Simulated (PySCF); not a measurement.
**C2HF3O2 (trifluoroacetic acid) at 3 levels**

Aim: a comparison of 3 runs (HF/STO-3G, PBE0/def2-SVP, BP86/pcseg-2) of C2HF3O2 (trifluoroacetic acid). The job is set up through a Python script.

The results are computed with PySCF 2.14.0.

## Step 1: The system as given

C2HF3O2: 8 atoms, total charge 0, spin state singlet. SMILES: `O=C(O)C(F)(F)F`. The shape is that of a PBE0-D4/def2-TZVP optimisation. This is one conformer, not always the lowest.

Bond lengths: O1–C2 1.191 Å, C2–O3 1.327 Å, C2–C4 1.545 Å, C4–F5 1.320 Å, C4–F6 1.332 Å, C4–F7 1.332 Å, O3–H8 0.968 Å. Angles: O1–C2–O3 126.5°, O1–C2–C4 123.5°, O3–C2–C4 109.9°, C2–C4–F5 110.3°, C2–C4–F6 110.3°, C2–C4–F7 110.3°, F5–C4–F6 108.7°, F5–C4–F7 108.7°, F6–C4–F7 108.4°, C2–O3–H8 107.7°.

## Step 2: Energy and gradient at HF/STO-3G (run 1)

calc.py

```python
import pyscf.grad
from pyscf import gto, scf

system = gto.M(
    atom='''
O      1.701390    -0.309410     0.229740
C      0.511460    -0.349980     0.214300
O     -0.253260    -1.304740     0.729890
C     -0.371350     0.741370    -0.431300
F      0.382180     1.695120    -0.946090
F     -1.180850     1.279960     0.479630
F     -1.119800     0.216820    -1.400730
H      0.330230    -1.969150     1.124540
''',
    max_memory=1860,
    basis='sto-3g',
    verbose=4,
)

mf = scf.RHF(system)
mf.conv_tol = 1e-10
mf.kernel()
if not mf.converged:
    mf = mf.newton().run(mf.mo_coeff, mf.mo_occ)

e_tot = mf.e_tot
print(f'total energy: {e_tot:.8f} hartree')
grad = mf.Gradients().kernel()
mf.analyze()
```

On the command line:

```console
$ OMP_NUM_THREADS=1 python calc.py
```

The program printed:

```text
PySCF version 2.14.0

[... 79 lines left out ...]
Nuclear Repulsion Energy =             338.099795926152581
[... 9 lines left out ...]
MO #4   energy= -20.3487149327409  occ= 2
[... 7 lines left out ...]
MO #12  energy= -1.32842919926467  occ= 2
[... 7 lines left out ...]
MO #20  energy= -0.55448762088665  occ= 2
[... 7 lines left out ...]
MO #28  energy= -0.357972703119983 occ= 2
[... 7 lines left out ...]
MO #36  energy= 1.01428760781743   occ= 0
[... 47 lines left out ...]
Dipole moment(X, Y, Z, Debye):  0.10547, -1.38686,  0.78781
```

It took 3.6 s on 1 thread of Intel Xeon at 2.50GHz (Skylake/Cascade Lake), shared host; peak memory 0.12 GiB.

## Step 3: Energy and gradient at PBE0/def2-SVP (run 2)

run.py

```python
# O=C(O)C(F)(F)F
from pyscf import gto, dft

system = gto.M(
    atom=[
    ('O', (1.701390, -0.309410, 0.229740)),
    ('C', (0.511460, -0.349980, 0.214300)),
    ('O', (-0.253260, -1.304740, 0.729890)),
    ('C', (-0.371350, 0.741370, -0.431300)),
    ('F', (0.382180, 1.695120, -0.946090)),
    ('F', (-1.180850, 1.279960, 0.479630)),
    ('F', (-1.119800, 0.216820, -1.400730)),
    ('H', (0.330230, -1.969150, 1.124540)),
],
    max_memory=1860,
    verbose=3,
    spin=0,
    basis='def2-svp',
)

ks = dft.RKS(system)
ks.xc = 'pbe0'
ks.grids.level = 5
ks.conv_tol = 1e-10
ks.kernel()
if not ks.converged:
    ks = ks.newton().run(ks.mo_coeff, ks.mo_occ)

energy = ks.e_tot
print('E = %.10f Eh' % energy)
grad = ks.nuc_grad_method().kernel()
ks.analyze()
```

On the command line:

```console
$ OMP_NUM_THREADS=1 python run.py
```

The program printed:

```text
converged SCF energy = -525.882345538014
[... 22 lines left out ...]
MO #13  energy= -0.788228046062022 occ= 2
[... 17 lines left out ...]
MO #31  energy= 0.150814657188689  occ= 0
[... 17 lines left out ...]
MO #49  energy= 1.03084985032926   occ= 0
[... 17 lines left out ...]
MO #67  energy= 1.71329232729013   occ= 0
[... 17 lines left out ...]
MO #85  energy= 3.02865339548579   occ= 0
[... 17 lines left out ...]
MO #103 energy= 3.88402514479202   occ= 0
[... 9 lines left out ...]
Dipole moment(X, Y, Z, Debye): -0.28250, -1.91622,  1.07477
```

Run time: 2 min. Hardware: 1 thread of Intel Xeon at 2.50GHz (Skylake/Cascade Lake), shared host; peak memory 1 GiB.

## Step 4: Energy and gradient at BP86/pcseg-2 (run 3)

input.xyz

```xyz
8

O      1.701390    -0.309410     0.229740
C      0.511460    -0.349980     0.214300
O     -0.253260    -1.304740     0.729890
C     -0.371350     0.741370    -0.431300
F      0.382180     1.695120    -0.946090
F     -1.180850     1.279960     0.479630
F     -1.119800     0.216820    -1.400730
H      0.330230    -1.969150     1.124540
```

run.py

```python
# O=C(O)C(F)(F)F
import pyscf.grad
from pyscf import gto, dft

mol = gto.M(
    atom='input.xyz',
    basis='pcseg-2',
    verbose=4,
    max_memory=1860,
    charge=0,
)

mf = dft.RKS(mol, xc='bp86')
mf.conv_tol = 1e-10
mf.grids.level = 5
mf.kernel()
if not mf.converged:
    mf = mf.newton().run(mf.mo_coeff, mf.mo_occ)

e_tot = mf.e_tot
print('Final energy', e_tot)
grad = mf.Gradients().kernel()
dip = mf.dip_moment()
pop, q = mf.mulliken_pop()
```

On the command line:

```console
$ OMP_NUM_THREADS=1 python run.py
```

The program printed:

```text
PySCF version 2.14.0

[... 83 lines left out ...]
converged SCF energy = -527.033015119817
Final energy -527.0330151198175
[... 12 lines left out ...]
Dipole moment(X, Y, Z, Debye): -0.39496, -1.86952,  1.04473
[... 233 lines left out ...]
charge of    7H =      0.22577
```

It took 18 min on 1 thread of Intel Xeon at 2.50GHz (Skylake/Cascade Lake), shared host; peak memory 1.8 GiB.

## Step 5: The series

```csv
run,level,integration grid,energy (Eh),dipole moment (D),HOMO energy (eV),LUMO energy (eV),wall time
1,HF/STO-3G,–,-517.165723,1.60,-9.74,7.44,3.6 s
2,PBE0/def2-SVP,5,-525.882346,2.22,-9.03,-0.84,2 min
3,BP86/pcseg-2,5,-527.033015,2.18,-7.63,-2.37,18 min
```

## Step 6: Summary of results

```
                       quantity          value
            run 3: total energy  -527.03302 Eh
           run 3: dipole moment         2.18 D
             run 3: HOMO energy       -7.63 eV
             run 3: LUMO energy       -2.37 eV
           run 3: HOMO–LUMO gap        5.26 eV
run 3: largest force on an atom     1.431 eV/Å
```

**Reading.** The dipole moment (its size) runs from 1.60 D (HF/STO-3G) to 2.22 D (PBE0/def2-SVP). The two ends differ in method and basis. The HOMO–LUMO gap runs from 5.26 eV (BP86/pcseg-2) to 17.18 eV (HF/STO-3G). Totals of different functionals can't be ranked against each other. In run 1 the basis is minimal, so the values are rough. All runs together took 20 min, the longest 18 min.
